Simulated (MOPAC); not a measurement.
# C2H8AlNSi at PM6-D3

Aim: the vertical ionisation energy of C2H8AlNSi at PM6-D3, from 2 runs. 

Program for the calculation: MOPAC 23.2.5.

7 further runs of the same task are left out: 1 that didn't finish, 6 set aside as unsound or not needed.

## Step 1: The molecule

C2H8AlNSi has 13 atoms, charge 0, and is taken as a singlet. Geometry: optimised at PM6-D3.

Bond lengths: C1–N2 1.475 Å, N2–C4 1.277 Å, Al3–C4 1.989 Å, Al3–Si5 2.033 Å, C1–H6 1.107 Å, C1–H7 1.100 Å, C1–H8 1.101 Å, Al3–H9 1.584 Å, C4–H10 1.099 Å, Si5–H11 1.511 Å, Si5–H12 1.513 Å, Si5–H13 1.503 Å. Some angles: C1–N2–C4 121.4°, N2–C4–Al3 128.0°, C4–Al3–Si5 113.3°, N2–C1–H6 106.7°, N2–C1–H7 113.8°, N2–C1–H8 113.3°, N2–C4–H10 118.2°, Al3–C4–H10 113.7°, C4–Al3–H9 107.3°, Si5–Al3–H9 139.3°.

## Step 2: Vibrational wavenumbers at PM6-D3

The input, c2h8alnsi.mop:

```
PM6-D3 FORCE THERMO(298,398,100) AUX(PRECISION=6) T=10M THREADS=1


C     -1.696802 +1     0.309461 +1     1.169535 +1
N     -1.875348 +1     0.257221 +1    -0.293339 +1
Al     0.981698 +1     0.919874 +1    -0.633544 +1
C     -0.900343 +1     0.465827 +1    -1.090825 +1
Si     2.119762 +1    -0.709123 +1    -0.203904 +1
H     -2.679368 +1     0.070488 +1     1.619215 +1
H     -0.981406 +1    -0.432110 +1     1.555988 +1
H     -1.414497 +1     1.307581 +1     1.537977 +1
H      1.134481 +1     2.490886 +1    -0.768203 +1
H     -1.093578 +1     0.419431 +1    -2.171260 +1
H      1.407940 +1    -1.421567 +1     0.922244 +1
H      2.101137 +1    -1.524134 +1    -1.478606 +1
H      3.530230 +1    -0.373040 +1     0.190117 +1
```

Started as:

```console
$ mopac c2h8alnsi.mop
```

c2h8alnsi.out:

```text
MOPAC v23.2.5
PM6-D3 CALCULATION RESULTS
[...]
           Empirical Formula: C2 H8 N Al Si  =    13 atoms
      MOLECULAR POINT GROUP   :   C1
[...]
 DIPOLE           X         Y         Z       TOTAL
 POINT-CHG.    -0.855     2.423     0.631     2.646
 HYBRID        -0.414     0.437     0.500     0.783
 SUM           -1.269     2.860     1.131     3.327
          GRADIENT NORM =   0.03737
[...]
          ZERO POINT ENERGY      54.723 KCAL/MOL
[...]
 FREQUENCY            28.76         Si 5 -- H 12         +25.8% (999.0%)      0.9%
[...]
 FREQUENCY            48.48         C  1 -- N  2         +21.4% (896.2%)      0.0%
[...]
 FREQUENCY          2666.42         C  1 -- H  6         +58.6% ( 78.9%)     99.4%
[...]
 FREQUENCY          2673.17         C  1 -- H  8         +54.6% ( 76.0%)     98.6%
[...]
 FREQUENCY          2715.96         C  4 -- H 10         +98.1% ( 99.9%)     99.7%
[...]
 FREQUENCY          2763.50         C  1 -- H  6         +39.7% ( 60.6%)     96.9%
[...]
   TEMP. (K)   PARTITION FUNCTION   H.O.F.    ENTHALPY  HEAT CAPACITY ENTROPY
                                   KCAL/MOL   CAL/MOLE    CAL/K/MOL  CAL/K/MOL
 298.00  VIB.     0.1020D+04                  3611.0779    22.3581    25.8850
         ROT.     0.2384D+06                   888.2803     2.9808    27.5856
         INT.     0.2433D+09                  4499.3582    25.3389    53.4707
         TRA.     0.9836D+27                  1480.4672     4.9680    39.7501
         TOT.                      -33.735    5979.8254    30.3069    93.2208
 298.00  VIB.     0.1020D+04                  3611.0779    22.3581    25.8850
         ROT.     0.2384D+06                   888.2803     2.9808    27.5856
[...]
           FORCE CONSTANT IN CARTESIAN COORDINATES (Millidynes/A)
    ATOM   CHEMICAL       X               Y               Z
   NUMBER   SYMBOL  FORCE CONSTANT  FORCE CONSTANT  FORCE CONSTANT
      1       C        7.337983        6.244226        6.111712
      2       N        9.863484       10.038577        1.094373
      3      Al        1.683832        4.162959        6.633580
      4       C        8.213257       11.530558        1.710145
      5      Si        4.056953        4.306926        5.073232
      6       H        1.100373        3.734536        0.527076
      7       H        1.339378        1.210159        2.787059
      8       H        1.316990        1.135458        2.884457
      9       H        0.112911        0.587527        3.340551
     10       H        4.130291        0.772878        0.368213
[...]
 * JOB ENDED NORMALLY *
[...]
```

Run time: 0.66 s. Hardware: 1 thread of Arm Neoverse N1, shared host.

## Step 3: The doublet cation: a single-point energy at PM6-D3

The input, input.mop:

```
PM6-D3 CHARGE=1 UHF DOUBLET DISP 1SCF AUX(PRECISION=6) T=10M THREADS=1
C2H8AlNSi

C -1.696802 1 0.309461 1 1.169535 1
N -1.875348 1 0.257221 1 -0.293339 1
Al 0.981698 1 0.919874 1 -0.633544 1
C -0.900343 1 0.465827 1 -1.090825 1
Si 2.119762 1 -0.709123 1 -0.203904 1
H -2.679368 1 0.070488 1 1.619215 1
H -0.981406 1 -0.432110 1 1.555988 1
H -1.414497 1 1.307581 1 1.537977 1
H 1.134481 1 2.490886 1 -0.768203 1
H -1.093578 1 0.419431 1 -2.171260 1
H 1.407940 1 -1.421567 1 0.922244 1
H 2.101137 1 -1.524134 1 -1.478606 1
H 3.530230 1 -0.373040 1 0.190117 1
```

Started as:

```console
$ mopac input.mop
```

input.out:

```text
MOPAC v23.2.5
PM6-D3 CALCULATION RESULTS
[...]
           Empirical Formula: C2 H8 N Al Si  =    13 atoms
      MOLECULAR POINT GROUP   :   C1
[...]
     SCF FIELD WAS ACHIEVED
[...]
                              SUM =        148.57629 KCAL/MOL = FINAL HEAT OF FORMATION
          TOTAL ENERGY            =       -651.21579 EV
          ELECTRONIC ENERGY       =      -2403.76239 EV
          CORE-CORE REPULSION     =       1752.54659 EV
          COSMO AREA              =        153.51 SQUARE ANGSTROMS
          COSMO VOLUME            =        153.10 CUBIC ANGSTROMS
          IONIZATION POTENTIAL    =         14.799631 EV
          ALPHA SOMO LUMO (EV)    =        -14.800 -5.171
          BETA  SOMO LUMO (EV)    =        -14.800 -7.314
          NO. OF ALPHA ELECTRONS  =         14
          NO. OF BETA  ELECTRONS  =         13
          MOLECULAR WEIGHT        =        101.1589         POINT GROUP:  C1
[...]
                             CARTESIAN COORDINATES
   1    C       -1.696802000     0.309461000     1.169535000
   2    N       -1.875348000     0.257221000    -0.293339000
   3   Al        0.981698000     0.919874000    -0.633544000
   4    C       -0.900343000     0.465827000    -1.090825000
   5   Si        2.119762000    -0.709123000    -0.203904000
   6    H       -2.679368000     0.070488000     1.619215000
   7    H       -0.981406000    -0.432110000     1.555988000
   8    H       -1.414497000     1.307581000     1.537977000
   9    H        1.134481000     2.490886000    -0.768203000
  10    H       -1.093578000     0.419431000    -2.171260000
  11    H        1.407940000    -1.421567000     0.922244000
  12    H        2.101137000    -1.524134000    -1.478606000
  13    H        3.530230000    -0.373040000     0.190117000
[...]
              NET ATOMIC CHARGES AND DIPOLE CONTRIBUTIONS
  ATOM NO.   TYPE          CHARGE      No. of ELECS.   s-Pop       p-Pop       d-Pop
    1          C          -0.395541        4.3955     1.10218     3.29336
    2          N           0.160957        4.8390     1.55029     3.28875
    3         Al           0.526524        2.4735     1.07253     1.36504     0.03591
    4          C          -0.223096        4.2231     1.24684     2.97626
    5         Si           0.086370        3.9136     1.24266     2.29018     0.38079
    6          H           0.225435        0.7746     0.77456
    7          H           0.207742        0.7923     0.79226
    8          H           0.210589        0.7894     0.78941
    9          H          -0.060651        1.0607     1.06065
   10          H           0.233448        0.7666     0.76655
   11          H          -0.006419        1.0064     1.00642
   12          H           0.013615        0.9864     0.98639
[...]
 DIPOLE           X         Y         Z       TOTAL
 POINT-CHG.    -1.769     0.891     0.745     2.116
 HYBRID        -0.606    -0.631    -0.234     0.905
 SUM           -2.374     0.260     0.510     2.443
[...]
                    (S**2)  =    0.802983
[...]
 * JOB ENDED NORMALLY *
[...]
```

It took 0.06 s on 1 thread of Arm Neoverse N1, shared host.

## Step 4: Results

At PM6-D3:

| quantity | value |
| --- | --- |
| run 2, PM6-D3: heat of formation | -33.7 kcal/mol |
| run 2, PM6-D3: lowest harmonic wavenumber | 29 cm⁻¹ |
| run 2, PM6-D3: highest harmonic wavenumber | 2764 cm⁻¹ |
| run 2, PM6-D3: zero-point energy | 229.0 kJ/mol |
| doublet cation: total energy | -23.93174 Eh |
| doublet cation: HOMO energy (over α and β) | -14.80 eV |
| doublet cation: LUMO energy (over α and β) | -7.31 eV |
| doublet cation: dispersion energy | -10.14 kJ/mol |
| doublet cation: heat of formation | 148.6 kcal/mol |
| doublet cation: ⟨S²⟩ | 0.803 |
| vertical ionisation energy (to the doublet cation) | 7.906 eV |

In words: The vertical ionisation energy comes to 7.91 eV (763 kJ/mol). All 33 modes (run 2, PM6-D3) are real, though the softest (29 cm⁻¹) is within numerical noise.
